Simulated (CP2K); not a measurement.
# BLYP-D3(BJ)/DZVP-MOLOPT-SR-GTH (core potential) run of GeHF3 (SMILES [F][GeH]([F])[F])

What is the energy change on altering one bond length of GeHF3 at BLYP-D3(BJ)/DZVP-MOLOPT-SR-GTH (core potential)? 

The calculation is run with CP2K 2026.2.

1 further run of the same task is left out (it didn't finish).

## Step 1: Starting point

GeHF3 has 5 atoms, charge 0, and is taken as a singlet. SMILES: `[F][GeH]([F])[F]`. The shape is that of a PBE0-D4/def2-TZVP optimisation.

Bond lengths: F1–Ge2 1.707 Å, Ge2–F3 1.707 Å, Ge2–F4 1.707 Å, Ge2–H5 1.516 Å. Angles: F1–Ge2–F3 106.4°, F1–Ge2–F4 106.4°, F3–Ge2–F4 106.4°, F1–Ge2–H5 112.4°, F3–Ge2–H5 112.4°, F4–Ge2–H5 112.4°.

## Step 2: A single-point energy at BLYP-D3(BJ)/DZVP-MOLOPT-SR-GTH (core potential)

Contents of run.inp:

```
&GLOBAL
  PROJECT_NAME run
  RUN_TYPE ENERGY
  PRINT_LEVEL MEDIUM
&END
&FORCE_EVAL
  METHOD Quickstep
  &DFT
    BASIS_SET_FILE_NAME BASIS_MOLOPT
    POTENTIAL_FILE_NAME GTH_POTENTIALS
    &QS
      METHOD GPW
      EPS_DEFAULT 1.0E-10
    &END
    # plane-wave cutoff in Ry
    &MGRID
      CUTOFF 400
      REL_CUTOFF 50
      NGRIDS 4
    &END
    # cluster boundary conditions
    &POISSON
      PERIODIC NONE
      POISSON_SOLVER WAVELET
    &END
    &SCF
      SCF_GUESS ATOMIC
      EPS_SCF 1.0E-06
      MAX_SCF 40
      &OT
        MINIMIZER DIIS
        PRECONDITIONER FULL_ALL
      &END
      &OUTER_SCF
        EPS_SCF 1.0E-06
        MAX_SCF 10
      &END
    &END
    # exchange and correlation
    &XC
      &XC_FUNCTIONAL BLYP
      &END
      &VDW_POTENTIAL
        POTENTIAL_TYPE PAIR_POTENTIAL
        &PAIR_POTENTIAL
          TYPE DFTD3(BJ)
          PARAMETER_FILE_NAME dftd3.dat
          REFERENCE_FUNCTIONAL BLYP
          R_CUTOFF 15
        &END
      &END
    &END
    &PRINT
      &MOMENTS
        PERIODIC F
        REFERENCE COM
        MAX_MOMENT 1
      &END
      &MO_CUBES
        NLUMO 3
        NHOMO -1
        WRITE_CUBE F
      &END
      &HIRSHFELD OFF
      &END
    &END
  &END
  &SUBSYS
    &CELL
      ABC 12.7 12.7 12.7
      PERIODIC NONE
    &END
    &COORD
      F     -0.249800    -0.734100     1.483000
      Ge     0.095600    -0.008700    -0.023300
      F     -0.673100     1.515700    -0.011300
      F     -0.708100    -0.944000    -1.204000
      H      1.585200     0.097300    -0.285700
    &END
    &TOPOLOGY
      &CENTER_COORDINATES
      &END
    &END
    &KIND F
      BASIS_SET DZVP-MOLOPT-SR-GTH-q7
      POTENTIAL GTH-BLYP-q7
    &END
    &KIND Ge
      BASIS_SET DZVP-MOLOPT-SR-GTH-q4
      POTENTIAL GTH-BLYP-q4
    &END
    &KIND H
      BASIS_SET DZVP-MOLOPT-SR-GTH-q1
      POTENTIAL GTH-BLYP-q1
    &END
  &END
&END
```

Launch:

```console
$ OMP_NUM_THREADS=1 cp2k.psmp -i run.inp -o run.out
```

The program printed:

```text
CP2K| version string:                                       CP2K version 2026.2
[...]
 GLOBAL| Method name                                                        CP2K
[...]
 GLOBAL| Run type                                                         ENERGY
[...]
 DFT| Spin restricted Kohn-Sham (RKS) calculation                            RKS
 DFT| Multiplicity                                                             1
[...]
 DFT| Charge                                                                   0
[...]
 FUNCTIONAL| BECKE88:
 FUNCTIONAL| LYP:
[...]
 QS| Method:                                                                 GPW
[...]
 QS| Density cutoff [a.u.]:                                                200.0
[...]
 QS| Relative density cutoff [a.u.]:                                        25.0
[...]
                             - Atoms:                                          5
[...]
                             - Spherical basis functions:                     57
[...]
 Number of electrons:                                                         26
[...]
     1 OT DIIS     0.15E+00    9.7     0.21740000       -75.7913603236 -7.58E+01
[...]
     1 OT DIIS     0.15E+00   14.0     0.00000084       -77.3176640338 -5.25E-11
  *** SCF run converged in     1 steps ***
[...]
  Overlap energy of the core charge distribution:               0.00000163084037
  Self energy of the core charge distribution:               -203.68909275144202
  Core Hamiltonian energy:                                     57.00558668869744
  Hartree energy:                                              84.90357729087086
  Exchange-correlation energy:                                -15.53299471782707
  Dispersion energy:                                           -0.00474217492121
  Total energy:                                               -77.31766403378165
[...]
                     Mulliken Population Analysis
 #  Atom  Element  Kind  Atomic population                           Net charge
       1     F        1          7.422589                             -0.422589
       2     Ge       2          2.805864                              1.194136
       3     F        1          7.423397                             -0.423397
       4     F        1          7.424097                             -0.424097
       5     H        3          0.924053                              0.075947
 # Total charge                             26.000000                  0.000000
[...]
  Dipole moment [Debye]
    X=  0.2638509E+01 Y=  0.1790360E+00 Z= -0.4662707E+00  Total=      2.6853664
[...]
 HOMO - LUMO gap [eV] :    8.215644
 ENERGY| Total FORCE_EVAL ( QS ) energy [hartree]            -77.317664033781654
[...]
```

It took 5.2 min on 1 thread of Intel Xeon Platinum 8375C at 2.90GHz (Ice Lake), shared host; peak memory 1.5 GiB.

## Step 3: The distorted shape, same level

Contents of molecule.xyz:

```xyz
5

F     -0.422508    -1.096816     2.236183
Ge     0.095600    -0.008700    -0.023300
F     -0.673100     1.515700    -0.011300
F     -0.708100    -0.944000    -1.204000
H      1.585200     0.097300    -0.285700
```

Contents of calc.inp:

```
&force_eval
  method QUICKSTEP
  &dft
    basis_set_file_name BASIS_MOLOPT
    potential_file_name GTH_POTENTIALS
    &qs
      method GPW
      eps_default 1.0E-10
    &end qs
    &mgrid
      cutoff 400
      rel_cutoff 50
      ngrids 4
    &end mgrid
    &poisson
      periodic NONE
      poisson_solver WAVELET
    &end poisson
    &scf
      scf_guess ATOMIC
      eps_scf 1.0E-06
      max_scf 150
      added_mos 10
      &diagonalization
        algorithm STANDARD
      &end diagonalization
      &mixing
        method BROYDEN_MIXING
        alpha 0.3
        nbuffer 8
      &end mixing
    &end scf
    ! functional
    &xc
      &xc_functional BLYP
      &end xc_functional
      &vdw_potential
        potential_type PAIR_POTENTIAL
        &pair_potential
          type DFTD3(BJ)
          parameter_file_name dftd3.dat
          reference_functional BLYP
          r_cutoff 15
        &end pair_potential
      &end vdw_potential
    &end xc
    ! extra output
    &print
      &moments
        periodic F
        reference COM
        max_moment 1
      &end moments
      &mo ON
        energies T
        occupation_numbers T
        ndigits 6
        &each
          qs_scf 0
        &end each
        add_last NUMERIC
      &end mo
      &hirshfeld OFF
      &end hirshfeld
    &end print
  &end dft
  ! structure
  &subsys
    &cell
      abc 13.4 13.4 13.4
      periodic NONE
    &end cell
    &topology
      coord_file_name molecule.xyz
      coord_file_format XYZ
      &center_coordinates
      &end center_coordinates
    &end topology
    &kind F
      basis_set DZVP-MOLOPT-SR-GTH-q7
      potential GTH-BLYP-q7
    &end kind
    &kind Ge
      basis_set DZVP-MOLOPT-SR-GTH-q4
      potential GTH-BLYP-q4
    &end kind
    &kind H
      basis_set DZVP-MOLOPT-SR-GTH-q1
      potential GTH-BLYP-q1
    &end kind
  &end subsys
&end force_eval

&global
  project calc
  run_type ENERGY
  print_level MEDIUM
&end global
```

Launch:

```console
$ OMP_NUM_THREADS=1 cp2k.psmp -i calc.inp > calc.out 2>&1
```

The program printed:

```text
CP2K| version string:                                       CP2K version 2026.2
[...]
 GLOBAL| Method name                                                        CP2K
[...]
 GLOBAL| Run type                                                         ENERGY
[...]
 DFT| Spin restricted Kohn-Sham (RKS) calculation                            RKS
 DFT| Multiplicity                                                             1
[...]
 DFT| Charge                                                                   0
[...]
 FUNCTIONAL| BECKE88:
 FUNCTIONAL| LYP:
[...]
 QS| Method:                                                                 GPW
[...]
 QS| Density cutoff [a.u.]:                                                200.0
[...]
 QS| Relative density cutoff [a.u.]:                                        25.0
[...]
                             - Atoms:                                          5
[...]
                             - Spherical basis functions:                     57
[...]
 Number of electrons:                                                         26
[...]
     1 NoMix/Diag. 0.30E+00   11.1     0.86124030       -76.8891898695 -7.69E+01
[...]
   126 Broy./Diag. 0.30E+00   10.7     0.00000014       -77.2141315650  7.81E-06
  *** SCF run converged in   126 steps ***
[...]
  Overlap energy of the core charge distribution:               0.00000138930958
  Self energy of the core charge distribution:               -203.68909275144202
  Core Hamiltonian energy:                                     56.52168563346553
  Hartree energy:                                              85.33526511155854
  Exchange-correlation energy:                                -15.37712128877854
  Dispersion energy:                                           -0.00486965915344
  Total energy:                                               -77.21413156504036
[...]
                     Mulliken Population Analysis
 #  Atom  Element  Kind  Atomic population                           Net charge
       1     F        1          7.479133                             -0.479133
       2     Ge       2          2.852930                              1.147070
       3     F        1          7.380127                             -0.380127
       4     F        1          7.377993                             -0.377993
       5     H        3          0.909817                              0.090183
 # Total charge                             26.000000                 -0.000000
[...]
  Dipole moment [Debye]
    X=  0.3252227E+01 Y=  0.1564429E+01 Z= -0.3300314E+01  Total=      4.8904490
 ENERGY| Total FORCE_EVAL ( QS ) energy [hartree]            -77.214131565040361
[...]
```

It took 23 min on 1 thread of Intel Xeon Platinum 8375C at 2.90GHz (Ice Lake), shared host; peak memory 2.9 GiB.

## Step 4: Outcome

Level: BLYP-D3(BJ)/DZVP-MOLOPT-SR-GTH (core potential).

| quantity | value |
| --- | --- |
| first shape: total energy | -77.31766 Eh |
| first shape: dipole moment | 2.69 D |
| first shape: HOMO energy | -9.53 eV |
| first shape: LUMO energy | -1.32 eV |
| first shape: HOMO–LUMO gap | 8.22 eV |
| first shape: dispersion energy | -12.45 kJ/mol |
| distorted shape: total energy | -77.21413 Eh |
| distorted shape: dipole moment | 4.89 D |
| distorted shape: HOMO energy | -7.16 eV |
| distorted shape: LUMO energy | -4.97 eV |
| distorted shape: HOMO–LUMO gap | 2.19 eV |
| distorted shape: dispersion energy | -12.79 kJ/mol |
| energy change with the F1–Ge2 bond stretched from 1.707 to 2.561 Å | 2.817 eV |

With the F1–Ge2 bond stretched from 1.707 to 2.561 Å the energy rises by 2.82 eV (272 kJ/mol). The first shape isn't relaxed at this level, so the change isn't measured from a minimum. A restricted reference can't describe the breaking bond well at this length.
